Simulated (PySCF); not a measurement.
# TbBr5 (-2): ligand-field states

Aim: compute the ligand-field states of TbBr5 (-2).

Programs: PySCF 2.14.0, with routines of our own; each step states its level. All values are computed. Atoms count from 0.

### Step 1. The starting structure

6 atoms, charge -2, states of the metal's open shell are computed; geometry from: model geometry, bond lengths from ionic radii.

### Step 2. Ligand-field states: state-averaged CASSCF in water

What the job is given:

```
{"job": {"kind": "lf", "basis": {"metal": "x2c-TZVPall", "ligand": "x2c-SVPall"}, "nevpt": false, "solvent": "water", "roots": {"7": 7, "5": 140, "3": 113, "1": 123}}, "charge": -2, "metal": "Tb", "open_shell": "f8"}
Tb     0.000000     0.000000     0.000000
Br     0.000000     0.000000     2.723000
Br     0.000000     0.000000    -2.723000
Br     2.723000     0.000000     0.000000
Br    -1.361500     2.358187     0.000000
Br    -1.361500    -2.358187     0.000000
```

Method: state-averaged CASSCF of the metal f shell, state-interaction spin-orbit coupling.

Run with:

```sh
> OMP_NUM_THREADS=1 python lf_run.py task.json out
```

One launch serves the whole session: the jobs run in the order shown.

Standard output:

```text
basis functions 264, electrons 242, active (8e, 7o)
stage 1: DIIS on the effective Fock matrix, level shift 0.30
cycle   1  E = -24704.3632507983  dE = -2.470e+04  max|g| = 5.742e+00
cycle   2  E = -24683.7096212404  dE =  2.065e+01  max|g| = 7.641e+00
cycle   3  E = -24472.1723078928  dE =  2.115e+02  max|g| = 1.550e+01
cycle   4  E = -24724.0590721598  dE = -2.519e+02  max|g| = 1.143e+00
cycle   5  E = -24725.2491334532  dE = -1.190e+00  max|g| = 2.080e-01
cycle   6  E = -24724.9075541820  dE =  3.416e-01  max|g| = 5.820e-01
cycle   7  E = -24724.8785917536  dE =  2.896e-02  max|g| = 6.031e-01
cycle   8  E = -24725.0251372803  dE = -1.465e-01  max|g| = 4.033e-01
cycle   9  E = -24725.2618757014  dE = -2.367e-01  max|g| = 2.089e-01
cycle  10  E = -24725.3087582724  dE = -4.688e-02  max|g| = 1.548e-01
cycle  11  E = -24725.1969020359  dE =  1.119e-01  max|g| = 3.962e-01
cycle  12  E = -24723.6682864504  dE =  1.529e+00  max|g| = 1.334e+00
cycle  13  E = -24721.3593209688  dE =  2.309e+00  max|g| = 2.084e+00
cycle  14  E = -24719.6577464563  dE =  1.702e+00  max|g| = 2.488e+00
cycle  15  E = -24718.4884440486  dE =  1.169e+00  max|g| = 2.786e+00
stage 2: quasi-Newton rotations from the point of smallest gradient
cycle  17  E = -24725.4053082645  dE = -9.655e-02  max|g| = 1.416e-01
cycle  18  E = -24725.4101425197  dE = -4.834e-03  max|g| = 7.333e-02
cycle  19  E = -24725.4117685947  dE = -1.626e-03  max|g| = 1.689e-03
cycle  20  E = -24725.4117861276  dE = -1.753e-05  max|g| = 6.462e-04
cycle  21  E = -24725.4117888920  dE = -2.764e-06  max|g| = 3.371e-04
cycle  22  E = -24725.4117890908  dE = -1.988e-07  max|g| = 5.569e-05
cycle  23  E = -24725.4117891142  dE = -2.344e-08  max|g| = 2.753e-05
cycle  24  E = -24725.4117891162  dE = -1.954e-09  max|g| = 7.198e-06
converged average energy = -24725.4117891162

 mult deg   label        CASSCF/cm-1   NEVPT2/cm-1
   7   1   7A2''               0.0
   7   2   7E'                24.5
   7   1   7A1''              46.2
   7   2   7E''              319.8
   7   1   7A2'              583.2
   5   2   5E'             25178.0
   5   2   5E''            25287.9
   5   1   5A1'            25325.5
   5   2   5E'             28709.4
   5   1   5A1'            28758.2
   5   2   5E''            28778.4
   5   2   5E'             28832.7
   5   2   5E''            28883.5
   5   1   5A2''           28894.7
   5   1   5A1''           28915.3
   5   2   5E'             28974.2
   5   1   5A1'            28987.1
   5   1   5A2'            28987.4
   5   2   5E''            29012.2
   5   1   5A2''           30089.2
   5   1   5A1''           30111.9
   5   2   5E'             30120.2
   5   2   5E'             30207.5
   5   2   5E''            30276.5
   5   1   5A1'            30303.5
   5   1   5A2''           34735.9
   5   1   5A1''           34762.5
   5   2   5E'             34773.9
   5   2   5E'             34845.9
   5   2   5E''            34953.1
   5   2   5E''            34968.9
   5   1   5A2'            35010.4
   5   1   5A1'            39750.7
   5   1   5A2''           39757.4
   5   2   5E''            39761.4
   5   1   5A1''           39775.3
   5   2   5E'             39779.7
   5   2   5E''            39820.8
   5   2   5E'             39828.4
   5   1   5A2''           39901.5
   5   1   5A1''           39929.2
   5   1   5A2'            39939.8
   5   1   5A1'            39941.8
   5   2   5E'             40001.2
   5   2   5E''            40072.9
   5   1   5A2'            40121.0
   5   2   5E''            45184.5
   5   2   5E'             45228.2
   5   2   5E''            45232.3
   5   1   5A2'            45246.4
   5   1   5A2''           45246.7
   5   1   5A1'            45247.3
   5   1   5A1''           45278.3
   5   2   5E'             45312.8
   5   2   5E''            45352.0
   5   1   5A2'            45367.7
   3   2   3E''            46423.5
   3   1   3A2'            46431.7
   3   1   3A2''           47608.5
   3   2   3E'             47609.7

spin-orbit levels / cm-1
      0.00  x2  7E' 0.48 7A2'' 0.24 7A1'' 0.24
      0.91  x2  7A2'' 0.49 7A1'' 0.48 5E' 0.03
     60.31  x2  7E' 0.55 7E'' 0.18 7A2'' 0.12
    152.28  x1  7E' 0.45 7E'' 0.35 7A2'' 0.11
    158.26  x1  7E' 0.45 7E'' 0.35 7A1'' 0.11
    259.65  x2  7E'' 0.45 7E' 0.29 7A2' 0.18
    343.60  x1  7E'' 0.48 7A2' 0.32 7E' 0.15
    343.81  x1  7E'' 0.48 7A2' 0.32 7E' 0.15
    376.62  x1  7E'' 0.49 7A2' 0.38 7E' 0.10
   2022.75  x2  7E' 0.49 7A2'' 0.25 7A1'' 0.24
   2163.23  x2  7E'' 0.45 7A2'' 0.29 7A1'' 0.23
   2188.41  x1  7E'' 0.52 7E' 0.42
   2214.43  x1  7E' 0.39 7E'' 0.38 7A2' 0.13
   2214.67  x1  7E' 0.39 7E'' 0.38 7A2' 0.13
   2239.37  x1  7A2'' 0.38 7A2' 0.25 7E'' 0.25
   2257.51  x2  7A2' 0.32 7E' 0.29 7E'' 0.17
   2257.53  x1  7A1'' 0.37 7A2' 0.26 7E'' 0.24
   3424.71  x1  7E' 0.41 7E'' 0.34 7A2'' 0.12
   3424.72  x1  7E' 0.41 7E'' 0.34 7A2'' 0.12
   3460.43  x1  7E' 0.62 7A2' 0.21 7A1'' 0.07
   3473.24  x1  7E' 0.38 7E'' 0.30 7A1'' 0.11
   3473.29  x1  7E' 0.38 7E'' 0.30 7A1'' 0.11
   3525.54  x2  7E'' 0.57 7A1'' 0.20 7A2'' 0.16
   3556.54  x1  7A2'' 0.39 7A2' 0.37 7E' 0.20
   3574.46  x1  7A1'' 0.40 7A2' 0.36 7E' 0.19
   4434.96  x1  7E'' 0.36 7E' 0.26 7A1'' 0.18
   4459.73  x1  7E' 0.37 7A1'' 0.17 7A2'' 0.16
   4459.74  x1  7E' 0.37 7A1'' 0.17 7A2'' 0.16
   4494.74  x2  7E'' 0.30 7E' 0.25 7A1'' 0.17
   4561.60  x1  7E'' 0.36 7A2' 0.29 7E' 0.23
```

Run time: 2.2 min. Hardware: 1 thread of Arm Neoverse V1, shared host; peak memory 1.2 GiB.

Warnings kept with the result: spin Hamiltonian not valid, low-lying orbital states.

In short:

| quantity | value |
| --- | --- |
| spin-orbit constant ζ | 1728 cm⁻¹ |

Powder susceptibility:

| T (K) | χT (cm³ K/mol) | μ(eff) |
| --- | --- | --- |
| 2 | 9.742 | 8.83 |
| 5 | 10.182 | 9.02 |
| 10 | 10.468 | 9.15 |
| 20 | 10.837 | 9.31 |
| 30 | 11.060 | 9.40 |
| 50 | 11.285 | 9.50 |
| 75 | 11.419 | 9.56 |
| 100 | 11.498 | 9.59 |
| 150 | 11.593 | 9.63 |
| 200 | 11.647 | 9.65 |
| 250 | 11.681 | 9.66 |
| 300 | 11.704 | 9.67 |

Orbitals, density, ELF and potential are computed afterwards from the orbital file.

The spin density lies nearest to Tb0 100 %.

### Step 3. Ligand-field states: state-averaged CASSCF (stretch 1.5) in water

What the job is given:

```
{"job": {"kind": "lf", "basis": {"metal": "x2c-TZVPall", "ligand": "x2c-SVPall"}, "nevpt": false, "solvent": "water", "roots": {"7": 7, "5": 140, "3": 113, "1": 123}, "max_cycle": 53}, "charge": -2, "metal": "Tb", "open_shell": "f8"}
Tb     0.000000     0.000000     0.000000
Br     0.000000     0.000000     4.084500
Br     0.000000     0.000000    -4.084500
Br     4.084500     0.000000     0.000000
Br    -2.042250     3.537280     0.000000
Br    -2.042250    -3.537280     0.000000
```

With the program's defaults for keys left out, this is: state-averaged CASSCF of the metal f shell, state-interaction spin-orbit coupling.

Standard output:

```text
basis functions 264, electrons 242, active (8e, 7o)
stage 1: DIIS on the effective Fock matrix, level shift 0.30
cycle   1  E = -24709.4290617309  dE = -2.471e+04  max|g| = 5.279e+00
cycle   2  E = -24694.0461141657  dE =  1.538e+01  max|g| = 7.612e+00
cycle   3  E = -24677.0523567174  dE =  1.699e+01  max|g| = 8.857e+00
cycle   4  E = -24707.3316344591  dE = -3.028e+01  max|g| = 5.133e+00
cycle   5  E = -24723.9414007471  dE = -1.661e+01  max|g| = 1.004e+00
cycle   6  E = -24724.9668795271  dE = -1.025e+00  max|g| = 3.640e-01
cycle   7  E = -24723.9879328087  dE =  9.789e-01  max|g| = 1.077e+00
cycle   8  E = -24721.2348911077  dE =  2.753e+00  max|g| = 2.034e+00
cycle   9  E = -24717.7062198856  dE =  3.529e+00  max|g| = 2.945e+00
cycle  10  E = -24714.6265102992  dE =  3.080e+00  max|g| = 3.529e+00
cycle  11  E = -24711.9999801574  dE =  2.627e+00  max|g| = 4.064e+00
cycle  12  E = -24713.6432314452  dE = -1.643e+00  max|g| = 3.815e+00
cycle  13  E = -24712.0970148223  dE =  1.546e+00  max|g| = 4.080e+00
cycle  14  E = -24715.2208429636  dE = -3.124e+00  max|g| = 3.443e+00
cycle  15  E = -24717.7351612402  dE = -2.514e+00  max|g| = 2.849e+00
stage 2: quasi-Newton rotations from the point of smallest gradient
cycle  17  E = -24725.0776377750  dE = -1.108e-01  max|g| = 2.975e-01
cycle  18  E = -24725.1534109956  dE = -7.577e-02  max|g| = 1.428e-01
cycle  20  E = -24725.1591880405  dE = -5.777e-03  max|g| = 1.389e-01
cycle  21  E = -24725.1656359766  dE = -6.448e-03  max|g| = 1.106e-02
cycle  22  E = -24725.1659335953  dE = -2.976e-04  max|g| = 3.833e-03
cycle  23  E = -24725.1659796783  dE = -4.608e-05  max|g| = 1.348e-03
cycle  24  E = -24725.1659815886  dE = -1.910e-06  max|g| = 8.087e-04
cycle  25  E = -24725.1659818342  dE = -2.456e-07  max|g| = 7.564e-05
cycle  26  E = -24725.1659818424  dE = -8.185e-09  max|g| = 1.450e-05
cycle  27  E = -24725.1659818428  dE = -3.783e-10  max|g| = 2.791e-06
converged average energy = -24725.1659818428

 mult deg   label        CASSCF/cm-1   NEVPT2/cm-1
   7   1   7A2''               0.0
   7   1   7A1''               5.8
   7   2   7E'                 7.2
   7   2   7E''               30.8
   7   1   7A2'               45.9
   5   2   5E'             25312.4
   5   2   5E''            25322.4
   5   1   5A1'            25324.9
   5   2   5E'             28963.6
   5   1   5A1'            28968.8
   5   2   5E''            28970.0
   5   2   5E'             28973.4
   5   1   5A2''           28977.0
   5   2   5E''            28977.1
   5   1   5A1''           28979.5
   5   2   5E'             28982.9
   5   1   5A2'            28983.9
   5   1   5A1'            28984.0
   5   2   5E''            28985.3
   5   1   5A2''           30290.9
   5   2   5E'             30292.2
   5   1   5A1''           30293.4
   5   2   5E'             30300.2
   5   2   5E''            30305.9
   5   1   5A1'            30307.8
   5   1   5A2''           35012.4
   5   2   5E'             35014.5
   5   1   5A1''           35015.5
   5   2   5E'             35020.8
   5   2   5E''            35027.0
   5   2   5E''            35028.6
   5   1   5A2'            35031.0
   5   1   5A1'            40012.8
   5   2   5E''            40013.1
   5   2   5E'             40013.9
   5   1   5A2''           40014.4
   5   2   5E'             40018.6
   5   1   5A1''           40018.6
   5   2   5E''            40019.7
   5   1   5A2'            40027.8
   5   1   5A1'            40027.9
   5   1   5A2''           40174.5
   5   1   5A1''           40176.0
   5   2   5E'             40186.9
   5   2   5E''            40193.9
   5   1   5A2'            40197.1
   5   2   5E''            45498.3
   5   1   5A2'            45499.4
   5   1   5A1'            45499.5
   5   2   5E''            45499.7
   5   2   5E'             45501.2
   5   1   5A2''           45502.8
   5   1   5A1''           45506.5
   5   2   5E'             45508.6
   5   2   5E''            45511.1
   5   1   5A2'            45512.1
   3   2   3E''            46693.0
   3   1   3A2'            46694.2
   3   1   3A2''           47957.2
   3   2   3E'             47957.4

spin-orbit levels / cm-1
      0.00  x2  7A2'' 0.48 7A1'' 0.48
      2.07  x2  7E' 0.48 7A2'' 0.24 7A1'' 0.24
      8.46  x1  7E' 0.53 7E'' 0.22 7A2'' 0.12
      8.49  x1  7E' 0.53 7E'' 0.22 7A1'' 0.11
     16.47  x1  7E' 0.40 7E'' 0.39 7A2'' 0.09
     17.00  x1  7E' 0.40 7E'' 0.39 7A1'' 0.09
     24.51  x1  7E'' 0.47 7E' 0.24 7A2' 0.23
     24.60  x1  7E'' 0.47 7E' 0.24 7A2' 0.23
     29.69  x1  7E'' 0.47 7A2' 0.35 7E' 0.13
     30.53  x1  7E'' 0.48 7A2' 0.37 7E' 0.11
     32.13  x1  7E'' 0.47 7A2' 0.42 7E' 0.08
   2036.81  x2  7E' 0.49 7A2'' 0.25 7A1'' 0.24
   2048.42  x2  7E'' 0.48 7A2'' 0.28 7A1'' 0.21
   2052.52  x1  7E'' 0.55 7E' 0.38
   2052.87  x1  7E'' 0.38 7E' 0.35 7A2' 0.14
   2053.29  x1  7A2' 0.29 7A2'' 0.28 7E'' 0.21
   2054.04  x1  7E'' 0.43 7E' 0.36 7A2' 0.13
   2055.00  x1  7A2' 0.32 7E' 0.32 7E'' 0.17
   2055.13  x1  7E' 0.32 7A2' 0.31 7E'' 0.19
   2055.18  x1  7A1'' 0.32 7A2' 0.32 7E'' 0.17
   3363.84  x1  7E' 0.43 7E'' 0.27 7A2'' 0.17
   3363.96  x1  7E' 0.43 7E'' 0.27 7A2'' 0.15
   3367.43  x1  7E' 0.61 7A2' 0.22 7A1'' 0.06
   3368.66  x1  7E' 0.38 7E'' 0.28 7A1'' 0.10
   3368.75  x1  7E' 0.39 7E'' 0.31 7A2'' 0.09
   3372.19  x1  7E'' 0.58 7A1'' 0.20 7A2'' 0.14
   3372.34  x1  7E'' 0.59 7A1'' 0.20 7A2'' 0.13
   3373.35  x1  7A2'' 0.40 7A2' 0.39 7E' 0.10
   3375.69  x1  7A1'' 0.40 7A2' 0.39 7E' 0.09
   4370.09  x1  7E'' 0.32 7E' 0.31 7A1'' 0.16
```

Run time: 2.2 min. Hardware: 1 thread of Arm Neoverse V1, shared host; peak memory 1.3 GiB.

The run ended normally, but its values are not to be used for the molecule: all coordinates were scaled by 1.5.

### Step 4. Results

```
                                                         quantity                               value
   spin-orbit constant ζ (step 2, state-averaged CASSCF in water)                           1728 cm⁻¹
ground multiplicity, μ(eff) at 300 K (step 2, 5 donors at 2.72 Å)                          7, 9.67 μB
                                                             runs  0 failed, 1 ended on unsound input
```

What this shows: In step 2, χT goes from 9.74 at 2 K to 11.70 cm³ K/mol at 300 K, as higher levels fill or mix in.
